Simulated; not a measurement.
# WS2 (bilayer, stacking AB' type, one sheet): optical response by level, part 3 of 4

Aim: the dielectric function of WS2 (bilayer, stacking AB' type, one sheet) in the independent-particle picture, and how it depends on the functional and on the gap. Plan: HSE06 for the gap; optics with PBE on 9×9×1; optics with r2SCAN on 9×9×1; optics with PBE and scissors to the HSE06 gap on 9×9×1; optics with PBE with spin-orbit coupling on 6×6×1.

Plane waves, PAW; no local fields, no excitons; one sheet in a cell with vacuum, so ε is a mean over the cell's height; no spin polarisation; no spin-orbit coupling unless a run is so named.

### 4 Optics, r2SCAN

File input.yaml:

```yaml
crystal:
  lattice:
    - [3.1688527592, 0.0, 0.0]
    - [-1.5844263796, 2.7443069903, 0.0]
    - [0.0, 0.0, 43.9001414432]
  atoms:
    - { symbol: W, position: [0.3333333333, 0.6666666667, 0.2411940825] }
    - { symbol: S, position: [0.6666666667, 0.3333333333, 0.2767946424] }
    - { symbol: S, position: [0.6666666667, 0.3333333333, 0.2055949194] }
    - { symbol: W, position: [0.0, 0.0, 0.3966170743] }
    - { symbol: S, position: [0.6666666667, 0.3333333333, 0.4322162374] }
    - { symbol: S, position: [0.6666666667, 0.3333333333, 0.3610165144] }
  periodic: [true, true, false]
kpoints:
  mp_grid: { grid: [9, 9, 1] }
hamiltonian:
  xc: r2scan
scf:
  occupations: { method: fixed }
output:
  optics:
    e_range: [0, 13]
    de: 0.05
    sigma: 0.1
    bands: { spectra_wanted_up_to: 13 }
```

On the command line:

```sh
$ dft run input.yaml --threads 4 --pin off --max-ram 5529MiB --backend cpu --events-out ev --progress --plain --runs-dir out
```

Output:

```text
Warning: RAYON_NUM_THREADS=4 ignored (pool sized by the plan → 4); use --threads N
Engine: dft, aarch64-unknown-linux-gnu
Pseudopotentials: kind: paw
Pseudopotential: W, paw, valence charge 14, recommended cutoff 500 eV (meta_gga), W.paw
Pseudopotential: S, paw, valence charge 6, recommended cutoff 500 eV (meta_gga), S.paw
Functional definition: r2SCAN
  parameter k0 = 0.174
  parameter k1 = 0.065
  parameter a1 = 4.9479
  exchange = r2scan_x(k0 = k0, k1 = k1, a1 = a1)
  correlation = r2scan_c
Crystal: 6 atoms, lattice volume = 381.769 Å³
Basis set: ecut = 500 eV, 9659 PW (Γ), exchange–correlation on 96×96×1296 points (64 copies of the dense FFT grid, shifted against one another)
Bands: 32, of which v1, the nominal top of the filled ones, is band 26 counted from 1 (25 counted from 0)
Symmetry: 12 space group operations
Space group: P-3m1 (ITA 164), of the structure as read, at distance tolerance 7.3e-5 Å
k-points: 12 of 81
Non-local potential: W, projectors of the file, l = 0: 3, l = 1: 2, l = 2: 2, l = 3: 1
Non-local potential: S, projectors of the file, l = 0: 2, l = 1: 2, l = 2: 2
PAW form: soft (Blöchl's): semilocal exchange-correlation on the pseudo side does not see the compensation charge
PAW frozen core: W, regenerated for the run's functional (the file was generated under x = pbe(κ = 0.804, μ = 0.2195149727645171), c = pbe(β = 0.06672455060314922))
PAW frozen core: S, regenerated for the run's functional (the file was generated under x = pbe(κ = 0.804, μ = 0.2195149727645171), c = pbe(β = 0.06672455060314922))
PAW one-centre angular grid: W, 590 points (default); XC on 160 Gauss nodes
PAW one-centre angular grid: S, 302 points (default); XC on 160 Gauss nodes
Initial density: superposition of atomic densities (neutral atoms: chi_scale 0, normalization atom), corrected by the library's trained network
Initial wavefunctions: pseudopotential atomic-orbital guess
Functional: x = r2scan, c = r2scan; τ floored in thin density (d = 2e-4 eV/Å³)
SCF iter   1: F=—  HF=-24423.081476 eV  |F-HF|=—  |Δ(HF+E_count)|=         —  Δρ=4.46e-3  dr2=8.34e-2  dr2_τ=1.75e-1  ethr=1.77e-3  ⟨swp⟩=7.4  Hψ=2250  notcnv=0  defer=40
preconditioner: auto → Resta (q_TF=auto, 1.957 Å⁻¹)  ε∞=2.7  [insulator: Δε(μ)=1.709 eV  Ē_g=8.829 eV  n_scr=26 (ndim 8)  ℏωp=11.4 eV  f_vac=0.689  ε∞_Penn≈2.7  vacuum switching on, ρ_ref=5.7e-3 e/Å³]
SCF iter   2: F=—  HF=-24423.226113 eV  |F-HF|=—  |Δ(HF+E_count)|=   1.45e-1  Δρ=2.99e-3  dr2=5.90e-2  dr2_τ=6.36e-3  ethr=1.60e-4  ⟨swp⟩=4.2  Hψ=1035  notcnv=0  defer=48
SCF iter   3: F=—  HF=-24423.221390 eV  |F-HF|=—  |Δ(HF+E_count)|=   4.72e-3  Δρ=1.87e-3  dr2=4.90e-3  dr2_τ=4.88e-4  ethr=1.13e-4  ⟨swp⟩=3.1  Hψ=596  notcnv=0  defer=48
SCF iter   4: F=—  HF=-24423.229229 eV  |F-HF|=—  |Δ(HF+E_count)|=   7.84e-3  Δρ=6.58e-4  dr2=6.02e-3  dr2_τ=3.33e-4  ethr=9.42e-6  ⟨swp⟩=4.2  Hψ=930  notcnv=0  defer=48
SCF iter   5: F=—  HF=-24423.228933 eV  |F-HF|=—  |Δ(HF+E_count)|=   2.97e-4  Δρ=2.74e-4  dr2=1.31e-3  dr2_τ=3.92e-5  ethr=9.42e-6  ⟨swp⟩=3.8  Hψ=690  notcnv=0  defer=48
SCF iter   6: F=—  HF=-24423.228839 eV  |F-HF|=—  |Δ(HF+E_count)|=   9.31e-5  Δρ=1.06e-4  dr2=7.75e-5  dr2_τ=1.82e-6  ethr=2.52e-6  ⟨swp⟩=3.2  Hψ=697  notcnv=0  defer=48
SCF iter   7: F=—  HF=-24423.228872 eV  |F-HF|=—  |Δ(HF+E_count)|=   3.22e-5  Δρ=1.54e-5  dr2=1.20e-6  dr2_τ=1.41e-7  ethr=1.49e-7  ⟨swp⟩=3.5  Hψ=921  notcnv=0  defer=47
SCF iter   8: F=—  HF=-24423.229062 eV  |F-HF|=—  |Δ(HF+E_count)|=   1.91e-4  Δρ=4.59e-6  dr2=2.10e-7  dr2_τ=2.84e-8  ethr=2.30e-9  ⟨swp⟩=3.8  Hψ=968  notcnv=0  defer=47
SCF iter   9: F=—  HF=-24423.229063 eV  |F-HF|=—  |Δ(HF+E_count)|=   4.21e-7  Δρ=1.68e-6  dr2=2.34e-8  dr2_τ=1.47e-9  ethr=4.03e-10  ⟨swp⟩=3.7  Hψ=931  notcnv=0  defer=47
SCF iter  10: F=—  HF=-24423.229063 eV  |F-HF|=—  |Δ(HF+E_count)|=   2.26e-8  Δρ=4.61e-7  dr2=9.24e-10  dr2_τ=5.27e-10  ethr=4.51e-11  ⟨swp⟩=3.4  Hψ=837  notcnv=0  defer=47
SCF iter  11: F=—  HF=-24423.229063 eV  |F-HF|=—  |Δ(HF+E_count)|=   1.19e-9  Δρ=1.03e-7  dr2=3.84e-11  dr2_τ=9.10e-12  ethr=1.78e-12  ⟨swp⟩=3.5  Hψ=942  notcnv=0  defer=47
SCF iter  12: F=-24423.229063 eV  HF=-24423.229063 eV  |F-HF|=2.07e-10  |Δ(HF+E_count)|=  1.38e-10  Δρ=2.46e-8  dr2=6.20e-12  dr2_τ=7.93e-13  ethr=1.00e-12  ⟨swp⟩=18.2  Hψ=2293  notcnv=0
SCF 1 converged in 12 iterations: F = -24423.229063 eV  dr2 = 6.20e-12
NSCF: frozen V_eff on 12 k-points
Optics k sum: 0 of 12 k-points
[...]
NSCF: frozen V_eff on 1 k-points
NSCF: frozen V_eff on 1 k-points
NSCF: frozen V_eff on 1 k-points
NSCF: frozen V_eff on 1 k-points
output.optics: what the bands over the 86 summed would add to eps1, eps2 and the energy-loss function is held between a lower and an upper bound (7 Lanczos steps). eps1, eps2 and their loss function (loss_summed_bands) are given on every row as the summed bands alone make them. Along an axis, on a row where the two bounds hold the loss function to about 1 % of the greater of itself and 0.5 % of |1/eps|, its cell (loss_completed) is given, with the completed eps1 and eps2 that it is formed of (a cell that is left empty reads nan in the table and null in the record). The two bounds hold it so along every axis on all 261 rows up to 13.000 eV. The run works to bound the rows up to 13.000 eV and no higher ones: a peak of the loss function over that energy may be left empty with no warning. To have the run work for it, set output.optics.bands.spectra_wanted_up_to to a higher energy. perfect_screening_sum, loss_f_sum_n_eff and, beside carriers, perfect_screening_limit are those of loss_summed_bands: over the bounded function the two sums would run over rows that are not all bounded, and lack what the bands left out lay past the top of the energy grid. Bounded is said of the bands left out alone, which are those that the basis at basis.ecutwfc holds: it says nothing of that cutoff, of the k-point mesh, of what the sum inside its cells errs by (eps2_relative_error), of the factors of all_electron_strengths, nor of how far the SCF is converged. The bands left out are taken at the k-points, and what their mean over the points' cells stands off that by is in neither bound: the run's estimate of it, which the test of a row counts in, is 0.04 % of |eps| at the most among the values given; where the mean stood off by over 0.5 % the points' spread read 0.1 to 3 times that
SCF converged after 12 iterations
Free energy (F): -24423.229063 eV
Harris-Foulkes:  -24423.229063 eV  (|F-HF|=2.07e-10)
Internal energy: -24423.229063 eV  (E = F + TS)
E sigma→0 (E₀):  -24423.229063 eV
Fermi energy:    -5.690268 eV
--- Per-component energies (eV) ---
  E_band       = -1288.842273
  E_kinetic    = 1333.692635
  E_local      = -195835.521322  (includes V_loc(G=0)·N_el)
  E_nonlocal   = 115.493659
  E_hartree    = 97120.070884
  E_xc         = -866.656277
  E_vxc        = -900.307920  (∫ρ·V_xc dr)
  E_paw        = -19624.422547  (= ΣΔE_a)
  E_vpaw       = -287.201811  (= ΣTr[D̂ρ^β])
  E_aug_tail   = -0.000094  (compensation charges beyond the density's cutoff)
  E_vtau       = 44.861135  (kinetic-family band-sum trace: ∫τ·v_τ [+ j·A + Jᵃ·Aᵃ] dr)
  E_ewald      = 93335.728965
  E_core_change = -1.614965  (= ΣΔE_core)
  E_smearing   = -0.000000  (= −TS)
  E_closure    = -0.000000  (closes the sum)
  Σ components = -24423.229063   (vs F -24423.229063, Δ=0.00e0)
--- Band table (eV; the first three rows and the last of 12) ---
  k-point 0: bands = ["-81.7811", "-81.7811", "-45.4268", "-45.4268", "-45.2554", "-45.2554", "-45.2554", "-45.2554", "-21.4678", "-21.4362", "-19.7379", "-19.6732", "-12.6951", "-12.4712", "-8.9547", "-8.9547", "-8.9513", "-8.9513", "-8.4855", "-7.8724", "-7.6616", "-7.6616", "-7.6545", "-7.6545", "-6.1169", "-5.6903", "-2.8115", "-2.8115", "-2.7889", "-2.7889", "-2.6688", "-2.6688"]
  k-point 1: bands = ["-81.7788", "-81.7788", "-45.4185", "-45.4185", "-45.3001", "-45.3001", "-45.2657", "-45.2657", "-21.2547", "-21.2228", "-19.6602", "-19.5983", "-12.4462", "-12.2204", "-9.4699", "-9.4638", "-8.9850", "-8.7502", "-8.7457", "-8.6784", "-7.9787", "-7.9709", "-7.5299", "-7.2441", "-6.2014", "-5.8763", "-3.1691", "-3.0019", "-2.9171", "-2.8536", "-2.8391", "-2.8172"]
  k-point 2: bands = ["-81.7729", "-81.7729", "-45.4117", "-45.4117", "-45.3975", "-45.3975", "-45.2917", "-45.2917", "-20.6745", "-20.6419", "-19.4502", "-19.3960", "-11.8702", "-11.6619", "-10.4680", "-10.4400", "-9.8400", "-9.6839", "-8.6188", "-8.6100", "-8.2293", "-8.2213", "-7.7433", "-7.4045", "-6.6771", "-6.5452", "-3.5921", "-3.2570", "-3.1493", "-3.1151", "-2.6567", "-2.4962"]
  k-point 11: bands = ["-81.7587", "-81.7587", "-45.5332", "-45.5332", "-45.4965", "-45.4965", "-45.3468", "-45.3468", "-18.8958", "-18.8646", "-18.7848", "-18.7521", "-11.9693", "-11.9693", "-11.5406", "-11.5406", "-10.6253", "-10.6253", "-10.1254", "-9.9084", "-9.3472", "-9.3472", "-8.5905", "-8.2805", "-5.9283", "-5.9283", "-3.9493", "-3.9493", "-2.3534", "-2.3534", "-1.7047", "-1.4585"]
```

It took 2.8 min on 4 threads of Arm Neoverse N1, shared host; peak memory 2 GiB.

From the head of optics.tsv:

```
# eps_inf(xx yy zz) = 4.448360 4.448360 2.857262
# eps_inf_bands = all
# eps_inf_summed_bands(xx yy zz) = 4.431914 4.431914 2.841981
# eps_inf_completed(xx yy zz) = 4.448360 4.448360 2.857262
# eps2_relative_error = 0.0007
# eps_inf_relative_error = 0.0040
# f_sum_n_eff(xx yy zz) = 43.666427 43.666427 44.155774 of n_electrons = 52.000000
# n_bands = 86
# n_bands_set_by = photon_energy
# valid_up_to_ev = 19.058025
# least_direct_gap_ev = 1.979033e0 at k(fractional) = 0.333333 0.333333 0.000000, k_point = 11, channel = 0, bands = 25 26 (counted from 0)
```

The dielectric function from optics.tsv (yy equals xx), one row in 15 (narrow peaks fall between the rows):

```
E (eV)  ε₂ xx  ε₂ zz  ε₁ xx  ε₁ zz
  1.70   0.00   0.00   5.62   2.98
  2.45   1.63   0.00   6.18   3.20
  3.20   7.24   0.09   3.98   3.56
  3.95   2.98   0.64   1.55   3.86
  4.70   4.28   0.93   2.20   3.77
  5.45   3.13   2.21   0.56   4.88
  6.20   2.86   4.18   0.50   3.65
  6.95   2.48   3.21   0.80  -0.16
  7.70   1.87   1.36   0.12   0.78
  8.45   0.97   1.62   0.45   1.53
  9.20   1.41   2.76   0.68   1.21
  9.95   1.10   2.58   0.74   0.13
 10.70   1.12   2.09   0.47  -0.33
 11.45   1.26   1.26   0.60  -0.41
 12.20   1.27   1.10   0.39  -0.04
 12.95   0.98   0.91   0.19   0.06
```

Tallest peaks of ε₂ (mean of the periodic axes): 7.4 at 3.15 eV, 7.0 at 3.35 eV, 4.3 at 4.70 eV.

### 5 Optics, PBE + 0.49 eV scissors

The scissors of 0.494 eV comes from the difference of HSE06 and PBE direct gaps in separate runs.

Changes to input.yaml since step 4:

```diff
@@ -16,3 +16,3 @@
 hamiltonian:
-  xc: r2scan
+  xc: pbe
 scf:
@@ -25 +25,2 @@
     bands: { spectra_wanted_up_to: 13 }
+    scissors: 0.494
```

On the command line:

```sh
$ dft run input.yaml --threads 4 --pin off --max-ram 5529MiB --backend cpu --events-out ev --progress --plain --runs-dir out
```

Output:

```text
Warning: RAYON_NUM_THREADS=4 ignored (pool sized by the plan → 4); use --threads N
Engine: dft, aarch64-unknown-linux-gnu
Pseudopotentials: kind: paw
Pseudopotential: W, paw, valence charge 14, recommended cutoff 420 eV (normal), W.paw
Pseudopotential: S, paw, valence charge 6, recommended cutoff 420 eV (normal), S.paw
Functional definition: PBE
  parameter kappa = 0.804
  parameter beta = 0.06672455060314922
  exchange = pbe_x(kappa = kappa, mu = beta*pi^2/3)
  correlation = pbe_c(beta = beta)
Crystal: 6 atoms, lattice volume = 381.769 Å³
Basis set: ecut = 420 eV, 7407 PW (Γ)
Bands: 32, of which v1, the nominal top of the filled ones, is band 26 counted from 1 (25 counted from 0)
Symmetry: 12 space group operations
Space group: P-3m1 (ITA 164), of the structure as read, at distance tolerance 7.3e-5 Å
k-points: 12 of 81
Non-local potential: W, projectors of the file, l = 0: 3, l = 1: 2, l = 2: 2, l = 3: 1
Non-local potential: S, projectors of the file, l = 0: 2, l = 1: 2, l = 2: 2
PAW form: soft (Blöchl's): semilocal exchange-correlation on the pseudo side does not see the compensation charge
PAW one-centre angular grid: W, 590 points (default); XC on 64 Gauss nodes
PAW one-centre angular grid: S, 110 points (default); XC on 64 Gauss nodes
Initial density: superposition of atomic densities (neutral atoms: chi_scale 0, normalization atom), corrected by the library's trained network
Initial wavefunctions: pseudopotential atomic-orbital guess
Functional: x = pbe(κ = 0.804, μ = 0.2195149727645171), c = pbe(β = 0.06672455060314922)
SCF iter   1: F=—  HF=-24382.830596 eV  |F-HF|=—  |Δ(HF+E_count)|=         —  Δρ=3.11e-3  dr2=5.86e-2  ethr=1.77e-3  ⟨swp⟩=7.6  Hψ=2290  notcnv=0  defer=42
preconditioner: auto → Resta (q_TF=auto, 1.957 Å⁻¹)  ε∞=2.8  [insulator: Δε(μ)=1.588 eV  Ē_g=8.386 eV  n_scr=26 (ndim 8)  ℏωp=11.4 eV  f_vac=0.689  ε∞_Penn≈2.8  vacuum switching on, ρ_ref=5.1e-3 e/Å³]
SCF iter   2: F=—  HF=-24382.837040 eV  |F-HF|=—  |Δ(HF+E_count)|=   6.44e-3  Δρ=1.96e-3  dr2=2.82e-2  ethr=1.13e-4  ⟨swp⟩=4.4  Hψ=954  notcnv=0  defer=48
SCF iter   3: F=—  HF=-24382.835509 eV  |F-HF|=—  |Δ(HF+E_count)|=   1.53e-3  Δρ=1.13e-3  dr2=2.28e-3  ethr=5.43e-5  ⟨swp⟩=3.3  Hψ=627  notcnv=0  defer=48
SCF iter   4: F=—  HF=-24382.839165 eV  |F-HF|=—  |Δ(HF+E_count)|=   3.66e-3  Δρ=4.70e-4  dr2=3.29e-3  ethr=4.38e-6  ⟨swp⟩=3.8  Hψ=975  notcnv=0  defer=48
SCF iter   5: F=—  HF=-24382.839068 eV  |F-HF|=—  |Δ(HF+E_count)|=   9.73e-5  Δρ=1.08e-4  dr2=5.68e-5  ethr=4.38e-6  ⟨swp⟩=2.2  Hψ=509  notcnv=0  defer=48
SCF iter   6: F=—  HF=-24382.839088 eV  |F-HF|=—  |Δ(HF+E_count)|=   1.94e-5  Δρ=4.92e-5  dr2=1.31e-5  ethr=1.09e-7  ⟨swp⟩=3.1  Hψ=859  notcnv=0  defer=48
SCF iter   7: F=—  HF=-24382.839085 eV  |F-HF|=—  |Δ(HF+E_count)|=   2.51e-6  Δρ=2.07e-5  dr2=2.28e-6  ethr=2.51e-8  ⟨swp⟩=3.2  Hψ=740  notcnv=0  defer=48
SCF iter   8: F=—  HF=-24382.838875 eV  |F-HF|=—  |Δ(HF+E_count)|=   2.10e-4  Δρ=4.88e-6  dr2=1.35e-7  ethr=4.39e-9  ⟨swp⟩=2.8  Hψ=770  notcnv=0  defer=48
SCF iter   9: F=—  HF=-24382.838875 eV  |F-HF|=—  |Δ(HF+E_count)|=   4.59e-8  Δρ=1.67e-6  dr2=1.50e-8  ethr=2.59e-10  ⟨swp⟩=3.9  Hψ=910  notcnv=0  defer=48
SCF iter  10: F=—  HF=-24382.838875 eV  |F-HF|=—  |Δ(HF+E_count)|=   4.40e-9  Δρ=2.46e-7  dr2=5.22e-10  ethr=2.89e-11  ⟨swp⟩=3.4  Hψ=886  notcnv=0  defer=48
SCF iter  11: F=—  HF=-24382.838875 eV  |F-HF|=—  |Δ(HF+E_count)|=  4.73e-11  Δρ=8.00e-8  dr2=7.57e-11  ethr=1.00e-12  ⟨swp⟩=3.2  Hψ=872  notcnv=0  defer=48
SCF iter  12: F=—  HF=-24382.838875 eV  |F-HF|=—  |Δ(HF+E_count)|=  7.28e-12  Δρ=3.78e-8  dr2=1.73e-11  ethr=1.00e-12  ⟨swp⟩=1.7  Hψ=446  notcnv=0  defer=48
SCF iter  13: F=-24382.838875 eV  HF=-24382.838875 eV  |F-HF|=2.55e-11  |Δ(HF+E_count)|=  5.09e-11  Δρ=1.68e-8  dr2=2.60e-12  ethr=1.00e-12  ⟨swp⟩=16.8  Hψ=2008  notcnv=0
SCF 1 converged in 13 iterations: F = -24382.838875 eV  dr2 = 2.60e-12
NSCF: frozen V_eff on 12 k-points
Optics k sum: 0 of 12 k-points
[...]
NSCF: frozen V_eff on 1 k-points
NSCF: frozen V_eff on 1 k-points
NSCF: frozen V_eff on 1 k-points
NSCF: frozen V_eff on 1 k-points
output.optics: what the bands over the 84 summed would add to eps1, eps2 and the energy-loss function is held between a lower and an upper bound (7 Lanczos steps). eps1, eps2 and their loss function (loss_summed_bands) are given on every row as the summed bands alone make them. Along an axis, on a row where the two bounds hold the loss function to about 1 % of the greater of itself and 0.5 % of |1/eps|, its cell (loss_completed) is given, with the completed eps1 and eps2 that it is formed of (a cell that is left empty reads nan in the table and null in the record). The two bounds hold it so along every axis on all 261 rows up to 13.000 eV. The run works to bound the rows up to 13.000 eV and no higher ones: a peak of the loss function over that energy may be left empty with no warning. To have the run work for it, set output.optics.bands.spectra_wanted_up_to to a higher energy. perfect_screening_sum, loss_f_sum_n_eff and, beside carriers, perfect_screening_limit are those of loss_summed_bands: over the bounded function the two sums would run over rows that are not all bounded, and lack what the bands left out lay past the top of the energy grid. Bounded is said of the bands left out alone, which are those that the basis at basis.ecutwfc holds: it says nothing of that cutoff, of the k-point mesh, of what the sum inside its cells errs by (eps2_relative_error), of the factors of all_electron_strengths, nor of how far the SCF is converged. The bands left out are taken at the k-points, and what their mean over the points' cells stands off that by is in neither bound: the run's estimate of it, which the test of a row counts in, is 0.04 % of |eps| at the most among the values given; where the mean stood off by over 0.5 % the points' spread read 0.1 to 3 times that
SCF converged after 13 iterations
Free energy (F): -24382.838875 eV
Harris-Foulkes:  -24382.838875 eV  (|F-HF|=2.55e-11)
Internal energy: -24382.838875 eV  (E = F + TS)
E sigma→0 (E₀):  -24382.838875 eV
Fermi energy:    -5.508881 eV
--- Per-component energies (eV) ---
  E_band       = -1245.803323
  E_kinetic    = 1333.344299
  E_local      = -195838.209533  (includes V_loc(G=0)·N_el)
  E_nonlocal   = 114.672652
  E_hartree    = 97122.455601
  E_xc         = -924.517870
  E_vxc        = -830.286305  (∫ρ·V_xc dr)
  E_paw        = -19526.312868  (= ΣΔE_a)
  E_vpaw       = -270.235254  (= ΣTr[D̂ρ^β])
  E_aug_tail   = -0.000121  (compensation charges beyond the density's cutoff)
  E_ewald      = 93335.728965
  E_smearing   = -0.000000  (= −TS)
  E_closure    = -0.000000  (closes the sum)
  Σ components = -24382.838875   (vs F -24382.838875, Δ=0.00e0)
--- Band table (eV; the first three rows and the last of 12) ---
  k-point 0: bands = ["-79.6376", "-79.6376", "-43.9309", "-43.9309", "-43.7646", "-43.7646", "-43.7646", "-43.7646", "-20.5675", "-20.5369", "-18.9078", "-18.8452", "-12.2310", "-12.0177", "-8.6040", "-8.6040", "-8.6008", "-8.6008", "-8.1458", "-7.5513", "-7.3497", "-7.3497", "-7.3431", "-7.3431", "-5.9257", "-5.5089", "-2.8018", "-2.8018", "-2.7805", "-2.7805", "-2.6347", "-2.6347"]
  k-point 1: bands = ["-79.6355", "-79.6355", "-43.9233", "-43.9233", "-43.8066", "-43.8066", "-43.7743", "-43.7743", "-20.3624", "-20.3315", "-18.8325", "-18.7726", "-11.9907", "-11.7757", "-9.1098", "-9.1039", "-8.6276", "-8.4038", "-8.3997", "-8.3311", "-7.6580", "-7.6507", "-7.2228", "-6.9454", "-6.0018", "-5.6860", "-3.1408", "-2.9880", "-2.9352", "-2.8456", "-2.8131", "-2.7784"]
  k-point 2: bands = ["-79.6302", "-79.6302", "-43.9115", "-43.9115", "-43.9040", "-43.9040", "-43.7989", "-43.7989", "-19.8036", "-19.7720", "-18.6286", "-18.5762", "-11.4355", "-11.2378", "-10.0789", "-10.0521", "-9.4570", "-9.3076", "-8.2767", "-8.2684", "-7.8926", "-7.8852", "-7.4358", "-7.1082", "-6.4589", "-6.3343", "-3.5516", "-3.2282", "-3.1000", "-3.0673", "-2.7075", "-2.5457"]
  k-point 11: bands = ["-79.6174", "-79.6174", "-44.0264", "-44.0264", "-43.9911", "-43.9911", "-43.8573", "-43.8573", "-18.0833", "-18.0528", "-17.9765", "-17.9462", "-11.5474", "-11.5474", "-11.1154", "-11.1154", "-10.2450", "-10.2450", "-9.7383", "-9.5325", "-8.9796", "-8.9796", "-8.2373", "-7.9420", "-5.7203", "-5.7203", "-3.8662", "-3.8662", "-2.3635", "-2.3635", "-1.7390", "-1.4900"]
```

Wall time 85 s (4 threads of Arm Neoverse N1, shared host); peak memory 1.3 GiB.

From the head of optics.tsv:

```
# eps_inf(xx yy zz) = 4.330139 4.330139 2.870411
# eps_inf_bands = all
# eps_inf_summed_bands(xx yy zz) = 4.312879 4.312879 2.854536
# eps_inf_completed(xx yy zz) = 4.330139 4.330139 2.870411
# eps2_relative_error = 0.0006
# eps_inf_relative_error = 0.0040
# f_sum_n_eff(xx yy zz) = 41.724331 41.724331 42.205710 of n_electrons = 52.000000
# n_bands = 84
# n_bands_set_by = photon_energy
# valid_up_to_ev = 18.362137
# least_direct_gap_ev = 1.854031e0 at k(fractional) = 0.333333 0.333333 0.000000, k_point = 11, channel = 0, bands = 25 26 (counted from 0)
```

The dielectric function from optics.tsv (yy equals xx), one row in 14 (narrow peaks fall between the rows):

```csv
E (eV),ε₂ xx,ε₂ zz,ε₁ xx,ε₁ zz
2.05,0.00,0.00,5.70,3.05
2.75,1.74,0.00,6.32,3.28
3.45,7.89,0.09,5.33,3.70
4.15,3.33,0.68,1.80,3.98
4.85,4.44,1.18,2.11,3.81
5.55,3.63,1.99,0.42,5.05
6.25,3.06,4.43,0.68,3.84
6.95,2.33,3.91,0.63,-0.29
7.65,1.96,1.80,-0.11,0.47
8.35,0.86,2.26,-0.01,1.55
9.05,1.54,3.62,0.49,0.95
9.75,1.11,3.31,0.58,0.02
10.45,1.31,2.26,0.30,-0.55
11.15,1.18,1.34,0.52,-0.74
11.85,1.22,1.03,0.42,-0.09
12.55,1.07,0.80,0.18,-0.05
```

Tallest peaks of ε₂ (mean of the periodic axes): 7.9 at 3.45 eV, 7.3 at 3.70 eV, 4.4 at 4.85 eV.

(Continued in part 4 of 4.)
